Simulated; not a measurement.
# LiTlS2 (I-III-VI2 ordering on zincblende lattice): maximally localised Wannier functions, part 3 of 3

Aim: build maximally localised Wannier functions for LiTlS2 (I-III-VI2 ordering on zincblende lattice) from several sets of trial orbitals, and check spreads and centres, and how well the models interpolate the bands. The runs, in order: PBE, anion s p, 6×6×6; PBE, anion s p, 4×4×4; PBE, anion p, 6×6×6; PBE, cation s and anion p, disentangled, 6×6×6; r2SCAN, anion s p, 6×6×6; r2SCAN, anion p, 6×6×6; r2SCAN, cation s and anion p, disentangled, 6×6×6 (level, trial orbitals, Wannier mesh).

Plane waves, PAW; no spin-orbit coupling unless a run is so named. The steps go on from the part before.

**6. r2SCAN, anion s p, 6×6×6**

The input, input.yaml:

```yaml
crystal:
  lattice:
    - [2.0307680622, 1.1724644873, 6.6865485513]
    - [-2.0307680622, 1.1724644873, 6.6865485513]
    - [0.0, -2.3449289747, 6.6865485513]
  atoms:
    - { symbol: Li, position: [1.0094139875, 0.0094139875, 0.0094139875] }
    - { symbol: Tl, position: [0.4893731901, 0.4893731901, 0.4893731901] }
    - { symbol: S, position: [0.3690577387, 0.3690577387, 0.3690577387] }
    - { symbol: S, position: [0.8821550837, 0.8821550837, 0.8821550837] }
kpoints:
  mp_grid: { grid: [6, 6, 6] }
  band_path:
    path:
      - [[0.0, 0.0, 0.0], [-0.5, -0.5, -0.5], [-0.5, -0.1871643193818, -0.8128356806182]]
      - [[-0.1871643193818, 0.1871643193818, -0.5], [2.929098689873e-16, 2.929098689873e-16, -0.5], [0.0, 0.0, 0.0], [2.995893769549e-16, 0.3435821596909, -0.3435821596909]]
      - [[-0.3435821596909, 2.360057988218e-16, -0.6564178403091], [-0.5, 1.124876841893e-16, -0.5], [0.0, 0.0, 0.0]]
    npoints: 10
hamiltonian:
  xc: r2scan
scf:
  occupations: { method: fermi_dirac, width: 0.02 }
  n_extra_bands: 6
output:
  forces: false
  stress: false
  eigenvalues: true
  wannier:
    kmesh: [6, 6, 6]
    projections: [{ species: S, l: s, shell: 3 }, { species: S, l: p, shell: 3 }]
    minimise: true
    write_hr: true
    conv_tol: 1.0e-08
    max_iter: 3000
```

The run is started by

```
$ dft run input.yaml --threads 4 --pin off --max-ram 3686MiB --backend cpu --events-out ev --progress --plain --runs-dir out
```

Log (excerpt; [...] marks lines left out):

```text
Warning: RAYON_NUM_THREADS=4 ignored (pool sized by the plan → 4); use --threads N
[...]
scf.n_extra_bands = 6 over 14 filled bands (N_el = 28.0): the run solves 20 bands
[...]
Pseudopotentials: kind: paw
Pseudopotential: Li, paw, valence charge 3, recommended cutoff 500 eV (meta_gga), Li.paw
Pseudopotential: Tl, paw, valence charge 13, recommended cutoff 500 eV (meta_gga), Tl.paw
Pseudopotential: S, paw, valence charge 6, recommended cutoff 500 eV (meta_gga), S.paw
Functional definition: r2SCAN
[...]
Crystal: 4 atoms, lattice volume = 95.524 Å³
Basis set: ecut = 500 eV, 2437 PW (Γ), FFT grids on a1−a3, a2−a3, a3, exchange–correlation on 120×120×216 points (64 copies of the dense FFT grid, shifted against one another)
[...]
WARN: eigensolver did not converge in 2 slots of this pass, the one above among them; of largest residual over every band (k=21): 1 band(s) unlocked (lowest unlocked band 19, counted from 0; max residual 1.01e-5 eV among the unlocked bands, 1.01e-5 eV over every band); of lowest unlocked [...]
Entropy (-TS):   -0.000000 eV (-0.000 meV/atom)
Fermi energy:    4.142107 eV
[...]
--- Band table (eV; the first three rows and the last of 32) ---
  k-point 0: bands = ["-41.3104", "-9.4522", "-8.6346", "-7.5636", "-7.5636", "-7.3325", "-7.3325", "-6.4938", "-1.5431", "2.6602", "2.6602", "3.3405", "3.9348", "3.9348", "4.3282", "9.2475", "9.9611", "9.9611", "11.1692", "12.4021"]
[...]
Wannier search: line search 1 of at most 3000: gauge-dependent spread (as the search counts it) 2.2430140 Å², largest recent change 6.1e-1 Å² and fall left 1.0e-2 Å² against conv_tol 1.0e-8 Å², 0 stops escaped
WARN: <dir> 116 periodic images of 116 elements of H(R) lie 4.88e-4 to 1.95e-3 Å beyond their element's nearest image, near the 9.77e-4 Å window within which an element is shared among its images; whether they share it moves the interpolated H(k) by 1.2e-3 eV (Frobenius norm, root mean [...]
```

Run time: 17 s. Hardware: 4 threads of Arm Neoverse N1, shared host; peak memory 0.56 GiB.

The eigensolver's warning concerns residuals under 0.0001 eV, too small to move the results.

wannier.win names the bands that the functions span: 2-3, 9-14 (counted from 1; 14 are filled).

The head of wannier.spreads.toml:

```toml
omega_i_ang2 = 16.68581779595229
omega_d_ang2 = 0.01659930637261313
omega_od_ang2 = 1.0858781335037333
omega_total_ang2 = 17.788295235828635
least_projectability = 0.4340428284743649
b_vectors_match_mmn = true
n_iter = 56
converged = true
rejected_fitted_steps = 1
```

The functions (centres in Å, on-site energies from the top of the filled bands):

```csv
n,x,y,z,spread (Å²),on-site (eV),nearest atoms,distance (Å)
1,-0.011,0.007,8.722,1.499,-11.251,Tl2,1.09
2,0.497,0.287,17.286,2.272,-5.513,S4,0.71
3,-0.016,0.010,7.955,3.242,-4.354,S3,0.55
4,0.039,0.036,7.480,1.888,-1.042,S3,0.09
5,-0.011,-0.053,7.480,1.888,-1.043,S3,0.09
6,0.000,0.000,17.953,2.455,-5.538,S4,0.26
7,-0.497,0.287,17.286,2.273,-5.513,S4,0.71
8,0.000,-0.574,17.286,2.272,-5.513,S4,0.71
```

Along the path each interpolated band stays within 0.00, 0.00, 0.01, 0.05, 0.01, 0.01, 0.03, 0.01 eV of the nearest computed level, from the lowest band up.

**7. r2SCAN, anion p, 6×6×6**

Changes to input.yaml since step 6:

```diff
@@ -29,3 +29,3 @@
     kmesh: [6, 6, 6]
-    projections: [{ species: S, l: s, shell: 3 }, { species: S, l: p, shell: 3 }]
+    projections: [{ species: S, l: p, shell: 3 }]
     minimise: true
@@ -34 +34,5 @@
     max_iter: 3000
+  write_density: true
+  write_potential: true
+  elf: true
+  volumetric_format: npy
```

The run is started by

```
$ dft run input.yaml --threads 4 --pin off --max-ram 3686MiB --backend cpu --events-out ev --progress --plain --runs-dir out
```

Log (excerpt; [...] marks lines left out):

```text
Warning: RAYON_NUM_THREADS=4 ignored (pool sized by the plan → 4); use --threads N
[...]
scf.n_extra_bands = 6 over 14 filled bands (N_el = 28.0): the run solves 20 bands
[...]
Pseudopotentials: kind: paw
Pseudopotential: Li, paw, valence charge 3, recommended cutoff 500 eV (meta_gga), Li.paw
Pseudopotential: Tl, paw, valence charge 13, recommended cutoff 500 eV (meta_gga), Tl.paw
Pseudopotential: S, paw, valence charge 6, recommended cutoff 500 eV (meta_gga), S.paw
Functional definition: r2SCAN
[...]
Crystal: 4 atoms, lattice volume = 95.524 Å³
[...]
WARN: eigensolver did not converge in 4 slots of this pass, the one above among them; of largest residual over every band (k=14): 1 band(s) unlocked (lowest unlocked band 19, counted from 0; max residual 5.92e-5 eV among the unlocked bands, 5.92e-5 eV over every band); of lowest unlocked [...]
SCF converged after 7 iterations
Free energy (F): -13478.137289 eV
[...]
E sigma→0 (E₀):  -13478.137288 eV
Entropy (-TS):   -0.000000 eV (-0.000 meV/atom)
Fermi energy:    4.142107 eV
[...]
--- Band table (eV; the first three rows and the last of 32) ---
  k-point 0: bands = ["-41.3104", "-9.4522", "-8.6346", "-7.5636", "-7.5636", "-7.3325", "-7.3325", "-6.4938", "-1.5431", "2.6602", "2.6602", "3.3405", "3.9348", "3.9348", "4.3282", "9.2475", "9.9611", "9.9611", "11.1692", "12.4021"]
[...]
Wannier search: line search 1 of at most 3000: gauge-dependent spread (as the search counts it) 0.4426307 Å², largest recent change 1.7e-1 Å² and fall left 3.5e-4 Å² against conv_tol 1.0e-8 Å², 0 stops escaped
```

It took 18 s on 4 threads of Arm Neoverse N1, shared host; peak memory 0.59 GiB.

The eigensolver's warning concerns residuals under 0.0001 eV, too small to move the results.

wannier.win names the bands that the functions span: 9-14 (counted from 1; 14 are filled).

The head of wannier.spreads.toml:

```toml
omega_i_ang2 = 14.485618762597042
omega_d_ang2 = 0.014434353026156805
omega_od_ang2 = 0.29764170640194243
omega_total_ang2 = 14.797694822025141
least_projectability = 0.5524393301557305
b_vectors_match_mmn = true
n_iter = 21
converged = true
rejected_fitted_steps = 0
```

The functions (centres in Å, on-site energies from the top of the filled bands):

```csv
n,x,y,z,spread (Å²),on-site (eV),nearest atoms,distance (Å)
1,0.000,0.000,8.052,3.000,-3.143,S3,0.65
2,0.000,0.035,7.479,1.886,-1.034,S3,0.08
3,0.000,-0.036,7.479,1.886,-1.034,S3,0.08
4,-0.288,0.166,17.487,2.675,-2.936,S4,0.39
5,0.288,0.166,17.487,2.675,-2.936,S4,0.39
6,0.000,-0.333,17.487,2.675,-2.936,S4,0.39
```

Along the path each interpolated band stays within 0.01, 0.05, 0.01, 0.01, 0.03, 0.00 eV of the nearest computed level, from the lowest band up.

**8. r2SCAN, cation s and anion p, disentangled, 6×6×6**

Changes to input.yaml since step 7:

```diff
@@ -22,3 +22,3 @@
   occupations: { method: fermi_dirac, width: 0.02 }
-  n_extra_bands: 6
+  n_extra_bands: 8
 output:
@@ -29,3 +29,6 @@
     kmesh: [6, 6, 6]
-    projections: [{ species: S, l: p, shell: 3 }]
+    projections:
+      - { species: Tl, l: s, shell: 6 }
+      - { species: Li, l: s, shell: 2 }
+      - { species: S, l: p, shell: 3 }
     minimise: true
@@ -34,5 +37,2 @@
     max_iter: 3000
-  write_density: true
-  write_potential: true
-  elf: true
-  volumetric_format: npy
+    disentanglement: { window: [-6.07, 16.33], frozen_window: [-3.07, 5.13] }
```

The run is started by

```
$ dft run input.yaml --threads 4 --pin off --max-ram 3686MiB --backend cpu --events-out ev --progress --plain --runs-dir out
```

Log:

```text
Warning: RAYON_NUM_THREADS=4 ignored (pool sized by the plan → 4); use --threads N
basis.fft_grid_basis auto: the FFT boxes are laid along the combinations [[1, 0, -1], [0, 1, -1], [0, 0, 1]] of the cell's own vectors, 4.062, 4.062 and 7.086 Å long. The dense box has 30×30×54 points. Along the cell's own vectors, as sized, it would have 54×54×54, 3.24 times as many. Of the 6 symmetry operations that the crystal satisfies within crystal.symmetry.tolerance (time reversal apart; of a slab, those that keep its plane) the dense box along the cell's own vectors carries 6, and the one as laid loses 4 of those. basis.fft_grid_basis: typed keeps the cell's own vectors: state it where this run's energies or levels are differenced outside the engine with another run's, or held beside a run that keeps those vectors.
scf.n_extra_bands = 8 over 14 filled bands (N_el = 28.0): the run solves 22 bands
Engine: dft, aarch64-unknown-linux-gnu
Pseudopotentials: kind: paw
Pseudopotential: Li, paw, valence charge 3, recommended cutoff 500 eV (meta_gga), Li.paw
Pseudopotential: Tl, paw, valence charge 13, recommended cutoff 500 eV (meta_gga), Tl.paw
Pseudopotential: S, paw, valence charge 6, recommended cutoff 500 eV (meta_gga), S.paw
Functional definition: r2SCAN
  parameter k0 = 0.174
  parameter k1 = 0.065
  parameter a1 = 4.9479
  exchange = r2scan_x(k0 = k0, k1 = k1, a1 = a1)
  correlation = r2scan_c
Crystal: 4 atoms, lattice volume = 95.524 Å³
Basis set: ecut = 500 eV, 2437 PW (Γ), FFT grids on a1−a3, a2−a3, a3, exchange–correlation on 120×120×216 points (64 copies of the dense FFT grid, shifted against one another)
Bands: 22, of which v1, the nominal top of the filled ones, is band 14 counted from 1 (13 counted from 0)
Symmetry: 6 space group operations
Space group: R3m (ITA 160), of the structure as read, at distance tolerance 4.6e-5 Å
k-points: 32 of 216 (time reversal used)
Non-local potential: Li, projectors of the file, l = 0: 3, l = 1: 2, l = 2: 1
Non-local potential: Tl, projectors of the file, l = 0: 2, l = 1: 2, l = 2: 2, l = 3: 1
Non-local potential: S, projectors of the file, l = 0: 2, l = 1: 2, l = 2: 2
PAW form: soft (Blöchl's): semilocal exchange-correlation on the pseudo side does not see the compensation charge
PAW frozen core: Tl, regenerated for the run's functional (the file was generated under x = pbe(κ = 0.804, μ = 0.2195149727645171), c = pbe(β = 0.06672455060314922))
PAW frozen core: S, regenerated for the run's functional (the file was generated under x = pbe(κ = 0.804, μ = 0.2195149727645171), c = pbe(β = 0.06672455060314922))
PAW one-centre angular grid: Li, 302 points (default); XC on 327 of its mesh's 2665 points in the sphere
PAW one-centre angular grid: Tl, 590 points (default); XC on 160 Gauss nodes
PAW one-centre angular grid: S, 302 points (default); XC on 160 Gauss nodes
Initial density: superposition of atomic densities (neutral atoms: chi_scale 0, normalization atom), corrected by the library's trained network
Initial wavefunctions: pseudopotential atomic-orbital guess
Functional: x = r2scan, c = r2scan; τ floored in thin density (d = 2e-4 eV/Å³)
SCF iter   1: F=—  HF=-13478.114029 eV  |F-HF|=—  |Δ(HF+E_count)|=         —  Δρ=6.87e-3  dr2=3.50e-2  dr2_τ=3.48e-2  ethr=1.77e-3  ⟨swp⟩=6.4  Hψ=4140  notcnv=0
preconditioner: auto → Resta (q_TF=auto, 2.224 Å⁻¹)  ε∞=2.8  [insulator: Δε(μ)=0.464 eV  Ē_g=14.252 eV  σ=0.020 eV  W_gap=1.00  n_scr=22 (ndim 8)  ℏωp=19.4 eV  f_vac=0.024  D(μ)=0.00/eV (n_scr^D=0)  ε∞_Penn≈2.8]
SCF iter   2: F=—  HF=-13478.138392 eV  |F-HF|=—  |Δ(HF+E_count)|=   2.44e-2  Δρ=3.09e-3  dr2=7.39e-3  dr2_τ=4.98e-4  ethr=1.25e-4  ⟨swp⟩=2.5  Hψ=1519  notcnv=0  defer=92
SCF iter   3: F=—  HF=-13478.137271 eV  |F-HF|=—  |Δ(HF+E_count)|=   1.12e-3  Δρ=7.42e-4  dr2=5.60e-4  dr2_τ=4.83e-5  ethr=2.64e-5  ⟨swp⟩=3.0  Hψ=1170  notcnv=0  defer=92
SCF iter   4: F=—  HF=-13478.137275 eV  |F-HF|=—  |Δ(HF+E_count)|=   4.50e-6  Δρ=1.62e-4  dr2=3.67e-5  dr2_τ=2.17e-6  ethr=2.00e-6  ⟨swp⟩=3.0  Hψ=1024  notcnv=0  defer=92
SCF iter   5: F=—  HF=-13478.137287 eV  |F-HF|=—  |Δ(HF+E_count)|=   1.19e-5  Δρ=5.34e-5  dr2=4.03e-6  dr2_τ=2.81e-7  ethr=1.31e-7  ⟨swp⟩=2.1  Hψ=829  notcnv=0  defer=92
SCF iter   6: F=—  HF=-13478.137289 eV  |F-HF|=—  |Δ(HF+E_count)|=   1.50e-6  Δρ=1.63e-5  dr2=5.73e-7  dr2_τ=4.23e-8  ethr=1.44e-8  ⟨swp⟩=2.7  Hψ=958  notcnv=0  defer=92
SCF iter   7: F=-13478.137289 eV  HF=-13478.137289 eV  |F-HF|=1.27e-8  |Δ(HF+E_count)|=   3.71e-8  Δρ=5.24e-6  dr2=4.36e-8  dr2_τ=3.32e-9  ethr=3.57e-10  ⟨swp⟩=8.3  Hψ=2935  notcnv=0
SCF 1 converged in 7 iterations: F = -13478.137289 eV  dr2 = 4.36e-8
NSCF: frozen V_eff on 73 k-points
NSCF: frozen V_eff on 34 k-points
WARN: eigensolver did not converge in 4 slots of this pass, the one above among them; of largest residual over every band (k=24): 1 band(s) unlocked (lowest unlocked band 21, counted from 0; max residual 4.59e-5 eV among the unlocked bands, 4.59e-5 eV over every band); of lowest unlocked band (k=9): band 21
the Wannier pass solved 34 of the 216 points of its mesh, and has the states at the others by symmetry: states obtained by the crystal's operations at points that were solved too leave a residual of 2.39e-13 eV (read by the count's bands and the next), within 5.56e-6 eV
NSCF: frozen V_eff on 34 k-points
the Wannier pass solved 34 of the 216 points of its mesh, and has the states at the others by symmetry: states obtained by the crystal's operations at points that were solved too leave a residual of 1.79e-13 eV (read by the count's bands and the next), within 5.56e-6 eV
SCF converged after 7 iterations
Free energy (F): -13478.137289 eV
Harris-Foulkes:  -13478.137289 eV  (|F-HF|=1.27e-8)
Internal energy: -13478.137288 eV  (E = F + TS)
E sigma→0 (E₀):  -13478.137288 eV
Entropy (-TS):   -0.000000 eV (-0.000 meV/atom)
Fermi energy:    4.142106 eV
--- Per-component energies (eV) ---
  E_band       = -170.247710
  E_kinetic    = 572.590504
  E_local      = -1699.797616  (includes V_loc(G=0)·N_el)
  E_nonlocal   = 341.802039
  E_hartree    = 633.141835
  E_xc         = -408.859319
  E_vxc        = -356.134328  (∫ρ·V_xc dr)
  E_paw        = -11439.881275  (= ΣΔE_a)
  E_vpaw       = -316.761387  (= ΣTr[D̂ρ^β])
  E_aug_tail   = -0.000080  (compensation charges beyond the density's cutoff)
  E_vtau       = 21.768662  (kinetic-family band-sum trace: ∫τ·v_τ [+ j·A + Jᵃ·Aᵃ] dr)
  E_ewald      = -1477.953604
  E_core_change = 0.820227  (= ΣΔE_core)
  E_smearing   = -0.000000  (= −TS)
  E_closure    = 0.000000  (closes the sum)
  Σ components = -13478.137289   (vs F -13478.137289, Δ=0.00e0)
--- Band table (eV; the first three rows and the last of 32) ---
  k-point 0: bands = ["-41.3104", "-9.4522", "-8.6346", "-7.5636", "-7.5636", "-7.3325", "-7.3325", "-6.4938", "-1.5431", "2.6602", "2.6602", "3.3405", "3.9348", "3.9348", "4.3282", "9.2475", "9.9611", "9.9611", "11.1692", "12.4021", "12.4021", "13.0047"]
  k-point 1: bands = ["-41.3102", "-9.4033", "-8.6072", "-7.5332", "-7.4486", "-7.3290", "-7.3261", "-6.4391", "-1.4838", "1.5732", "2.4433", "3.1055", "3.3067", "3.7479", "5.4470", "8.8258", "10.2372", "10.3516", "11.2283", "12.2014", "12.9578", "13.3786"]
  k-point 2: bands = ["-41.3099", "-9.3362", "-8.5464", "-7.4900", "-7.4085", "-7.2931", "-6.9860", "-6.3623", "-1.7130", "0.7955", "2.0384", "2.3669", "2.4882", "3.4274", "6.3319", "8.3683", "10.5618", "10.9590", "11.1342", "12.5516", "13.1265", "13.9092"]
  k-point 31: bands = ["-41.3104", "-9.4204", "-8.6165", "-7.5638", "-7.5638", "-7.3323", "-7.3323", "-6.6704", "-0.8953", "1.8948", "2.7309", "2.7309", "3.8041", "3.8041", "5.4098", "9.2837", "10.2874", "10.2874", "10.8807", "12.4782", "12.7076", "12.7076"]
Wannier search: line search 1 of at most 3000: gauge-dependent spread (as the search counts it) 0.4926696 Å², largest recent change 2.0e0 Å² and fall left 3.5e-3 Å² against conv_tol 1.0e-8 Å², 0 stops escaped
WARN: <dir> 18 periodic images of 18 elements of H(R) lie 4.88e-4 to 1.95e-3 Å beyond their element's nearest image, near the 9.77e-4 Å window within which an element is shared among its images; whether they share it moves the interpolated H(k) by 3.7e-3 eV (Frobenius norm, root mean square over the Brillouin zone); at the model's own mesh points H(k) does not change
```

It took 28 s on 4 threads of Arm Neoverse N1, shared host; peak memory 0.68 GiB.

The eigensolver's warning concerns residuals under 0.0001 eV, too small to move the results.

The windows are typed on the program's own energy scale, on which the last band filled by count tops at 3.93 eV.

The head of wannier.spreads.toml:

```toml
omega_i_ang2 = 17.34249455389812
omega_d_ang2 = 0.0308177312421329
omega_od_ang2 = 0.4297282322488873
omega_total_ang2 = 17.803040517389142
least_projectability = 0.12345269986989654
b_vectors_match_mmn = true
n_iter = 48
converged = true
rejected_fitted_steps = 1
dis_converged = true
dis_n_iter = 1261
dis_n_moved = 0
dis_level_miss = 0.001170002866822002
```

The functions (centres in Å, on-site energies from the top of the filled bands):

```csv
n,x,y,z,spread (Å²),on-site (eV),nearest atoms,distance (Å)
1,0.000,0.000,9.941,2.591,-1.219,Tl2,0.12
2,2.031,1.172,8.475,3.210,5.172,Li1,1.60
3,-0.096,-0.055,7.459,1.900,-1.001,S3,0.12
4,0.096,-0.055,7.459,1.900,-1.000,S3,0.12
5,0.000,0.110,7.460,1.900,-1.001,S3,0.12
6,-0.005,0.003,17.712,1.990,-2.035,S4,0.02
7,0.031,0.052,17.567,2.156,-2.124,S4,0.14
8,-0.026,-0.055,17.567,2.155,-2.124,S4,0.14
```

Along the path each interpolated band stays within 0.00, 0.00, 0.00, 0.00, 0.00, 0.00, 0.18, 0.90 eV of the nearest computed level, from the lowest band up; bands outside the frozen window needn't match, and between the mesh's points a coarse mesh lets the others stray too.

The least projectability is 0.12: some state is hardly reached by the trial orbitals.

**9. All runs side by side**

```csv
run,functions,total spread (Å²),invariant part (Å²),mean spread (Å²),largest miss of a band (eV),time
"PBE, anion s p, 6×6×6",8,18.201,17.089,2.275,0.06,7.7 s
"PBE, anion s p, 4×4×4",8,17.129,15.991,2.141,0.15,6.1 s
"PBE, anion p, 6×6×6",6,15.175,14.819,2.529,0.06,7.7 s
"PBE, cation s and anion p, disentangled, 6×6×6",8,17.848,17.371,2.231,0.71,15 s
"r2SCAN, anion s p, 6×6×6",8,17.788,16.686,2.224,0.05,17 s
"r2SCAN, anion p, 6×6×6",6,14.798,14.486,2.466,0.05,18 s
"r2SCAN, cation s and anion p, disentangled, 6×6×6",8,17.803,17.342,2.225,0.90,28 s
```

**10. Summary of results**

This closing draws on all 3 parts.

| quantity | value |
| --- | --- |
| total spread, PBE, anion s p, 6×6×6 | 18.20 Å² over 8 functions |
| total spread, PBE, anion s p, 4×4×4 | 17.13 Å² over 8 functions |
| total spread, PBE, anion p, 6×6×6 | 15.18 Å² over 6 functions |
| total spread, PBE, cation s and anion p, disentangled, 6×6×6 | 17.85 Å² over 8 functions |
| total spread, r2SCAN, anion s p, 6×6×6 | 17.79 Å² over 8 functions |
| total spread, r2SCAN, anion p, 6×6×6 | 14.80 Å² over 6 functions |
| total spread, r2SCAN, cation s and anion p, disentangled, 6×6×6 | 17.80 Å² over 8 functions |
| centres of the first set | 0.09 to 1.07 Å from the nearest atom |

What this shows: With PBE, anion s p, 6×6×6 the 8 functions move off the atoms, with a mean spread of 2.28 Å²; 94 % of the total is gauge invariant. The total spread goes from 17.13 Å² on 4×4×4 to 18.20 Å² on 6×6×6: finite differences in k understate it on coarse meshes, while the largest miss of a band goes from 0.15 to 0.06 eV. On one set and mesh the functional gives 18.20 (PBE), 17.79 (r2SCAN) Å². The disentangled models miss some band by up to 0.9 eV, which may lie outside their frozen windows.
